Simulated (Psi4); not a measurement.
# LiI (Lithium Iodide) at M06-L/def2-TZVPPD (core potential)

Aim: the energy change on altering one bond length of LiI (Lithium Iodide) at M06-L/def2-TZVPPD (core potential), from 2 runs. 

The calculation is run with Psi4 1.11.

6 further runs of the same task are left out: 5 that didn't finish, 1 set aside as unsound or not needed.

### Step 1. Starting point

LiI has 2 atoms, charge 0, and is taken as a singlet. SMILES: `[Li][I]`. Geometry: the measured bond length.

Bond lengths: Li1–I2 2.392 Å.

### Step 2. Energy and gradient at M06-L/def2-TZVPPD (core potential)

Contents of calc.in:

```
memory 1600 MB

molecule m {
  0 1
  Li     0.000000     0.000000     0.000000
  I      0.000000     0.000000     2.391924
  symmetry c1
}

set {
  puream               true
  e_convergence        1e-09
  d_convergence        1e-08
  scf_type             pk
  dft_radial_points    99
  dft_spherical_points 590
}

E, wfn = gradient('m06-l/def2-TZVPPD', return_wfn=True)
oeprop(wfn, 'LOWDIN_CHARGES', 'MAYER_INDICES', 'QUADRUPOLE')
```

Command:

```
$ psi4 -i calc.in -o calc.out -n 1
```

calc.out:

```text
[...]
    !!!  WARNING: ECP capability is in beta. Please check occupations closely.  !!!
[...]
  Running in c1 symmetry.
[...]
  Nuclear repulsion =   16.592622006489336
[...]
  Multiplicity = 1
[...]
  Nalpha       = 14
  Nbeta        = 14
[...]
    Number of basis functions: 81
[...]
   @RKS iter   1:  -304.86216971431702   -1.72768e+00   1.41660e-02 ADIIS/DIIS
[...]
   @RKS iter  13:  -305.47504265971509   -7.38964e-12   6.10690e-09 DIIS
[...]
    Orbital Energies [Eh]
    ---------------------
    Doubly Occupied:
       1A     -6.685287     2A     -4.715149     3A     -4.714269
       4A     -4.714269     5A     -1.985334     6A     -1.789471
       7A     -1.789002     8A     -1.789002     9A     -1.788314
      10A     -1.788310    11A     -0.573019    12A     -0.220261
      13A     -0.190699    14A     -0.190699
[...]
  @RKS Final Energy:  -305.47504265971509
   => Energetics <=
    Nuclear Repulsion Energy =             16.5926220064893357
    One-Electron Energy =                -562.5556362289390790
    Two-Electron Energy =                 264.8272965513646682
    DFT Exchange-Correlation Energy =     -24.3393249886300573
    Empirical Dispersion Energy =           0.0000000000000000
    VV10 Nonlocal Energy =                  0.0000000000000000
    Total Energy =                       -305.4750426597150863
[...]
  -Total Gradient:
     Atom            X                  Y                   Z
    ------   -----------------  -----------------  -----------------
       1       -0.000000000016    -0.000000000126     0.003511158941
       2        0.000000000015     0.000000000127    -0.003332393876
[...]
 Multipole Moments:
 ------------------------------------------------------------------------------------
     Multipole            Electronic (a.u.)      Nuclear  (a.u.)        Total (a.u.)
 ------------------------------------------------------------------------------------
 L = 1.  Multiply by 2.5417464519 to convert [e a0] to [Debye]
 Dipole X            :         -0.0000000            0.0000000           -0.0000000
 Dipole Y            :         -0.0000000            0.0000000           -0.0000000
 Dipole Z            :          4.0847454           -6.9297315           -2.8449861
 Magnitude           :                                                    2.8449861
 L = 2.  Multiply by 1.3450342976 to convert [e a0^2] to [Debye ang]
 Quadrupole XX       :        -24.3357532            0.0000000          -24.3357532
 Quadrupole XY       :         -0.0000000            0.0000000           -0.0000000
[...]
```

Run time: 13 s. Hardware: 1 thread of Intel Xeon Platinum 8488C (Sapphire Rapids), shared host; peak memory 0.82 GiB.

### Step 3. The distorted shape: the energy at M06-L/def2-TZVPPD (core potential)

Contents of job.dat:

```
memory 1.6 GB

molecule mol {
  Li     0.000000     0.000000    -1.913576
  I      0.000000     0.000000     2.391924
  symmetry c1
}

set basis def2-TZVPPD
set puream true
set e_convergence 1e-09
set d_convergence 1e-08
set scf_type pk
set dft_radial_points 99
set dft_spherical_points 590

energy_value, wavefunction = energy("m06-l", return_wfn=True)
```

Command:

```
$ psi4 -n 1 job.dat job.out
```

job.out:

```text
[...]
    !!!  WARNING: ECP capability is in beta. Please check occupations closely.  !!!
[...]
  Running in c1 symmetry.
[...]
  Nuclear repulsion =    9.218044547729647
[...]
  Multiplicity = 1
[...]
  Nalpha       = 14
  Nbeta        = 14
[...]
    Number of basis functions: 81
[...]
   @RKS iter   1:  -304.73894462270476   -1.64428e+00   1.42698e-02 ADIIS/DIIS
[...]
   @RKS iter  17:  -305.40430772257116   -1.78488e-11   6.16411e-09 DIIS
[...]
    Orbital Energies [Eh]
    ---------------------
    Doubly Occupied:
       1A     -6.645399     2A     -4.677964     3A     -4.672952
       4A     -4.672952     5A     -2.101664     6A     -1.751393
       7A     -1.750124     8A     -1.750124     9A     -1.746186
      10A     -1.746185    11A     -0.522008    12A     -0.156568
      13A     -0.143090    14A     -0.143090
[...]
  @RKS Final Energy:  -305.40430772257116
   => Energetics <=
    Nuclear Repulsion Energy =              9.2180445477296473
    One-Electron Energy =                -548.6043499992531451
    Two-Electron Energy =                 258.2493269134512843
    DFT Exchange-Correlation Energy =     -24.2673291844989159
    Empirical Dispersion Energy =           0.0000000000000000
    VV10 Nonlocal Energy =                  0.0000000000000000
    Total Energy =                       -305.4043077225711613
[...]
 Multipole Moments:
 ------------------------------------------------------------------------------------
     Multipole            Electronic (a.u.)      Nuclear  (a.u.)        Total (a.u.)
 ------------------------------------------------------------------------------------
 L = 1.  Multiply by 2.5417464519 to convert [e a0] to [Debye]
 Dipole X            :         -0.0000000            0.0000000           -0.0000000
 Dipole Y            :         -0.0000000            0.0000000           -0.0000000
 Dipole Z            :          6.5196587          -12.4736233           -5.9539646
 Magnitude           :                                                    5.9539646
[...]
```

Wall time 11 s (1 thread of Intel Xeon Platinum 8488C (Sapphire Rapids), shared host); peak memory 0.77 GiB.

### Step 4. Results

At M06-L/def2-TZVPPD (core potential):

| quantity | value |
| --- | --- |
| first shape: total energy | -305.47504 Eh |
| first shape: dipole moment | 7.23 D |
| first shape: HOMO energy | -5.19 eV |
| first shape: LUMO energy | -1.85 eV |
| first shape: HOMO–LUMO gap | 3.34 eV |
| first shape: largest force on an atom | 0.181 eV/Å |
| distorted shape: total energy | -305.40431 Eh |
| distorted shape: dipole moment | 15.13 D |
| distorted shape: HOMO energy | -3.89 eV |
| distorted shape: LUMO energy | -3.03 eV |
| distorted shape: HOMO–LUMO gap | 0.87 eV |
| energy change with the Li1–I2 bond stretched from 2.392 to 4.306 Å | 1.925 eV |

With the Li1–I2 bond stretched from 2.392 to 4.306 Å the energy rises by 1.92 eV (186 kJ/mol). The first shape isn't relaxed at this level, so the change isn't measured from a minimum.
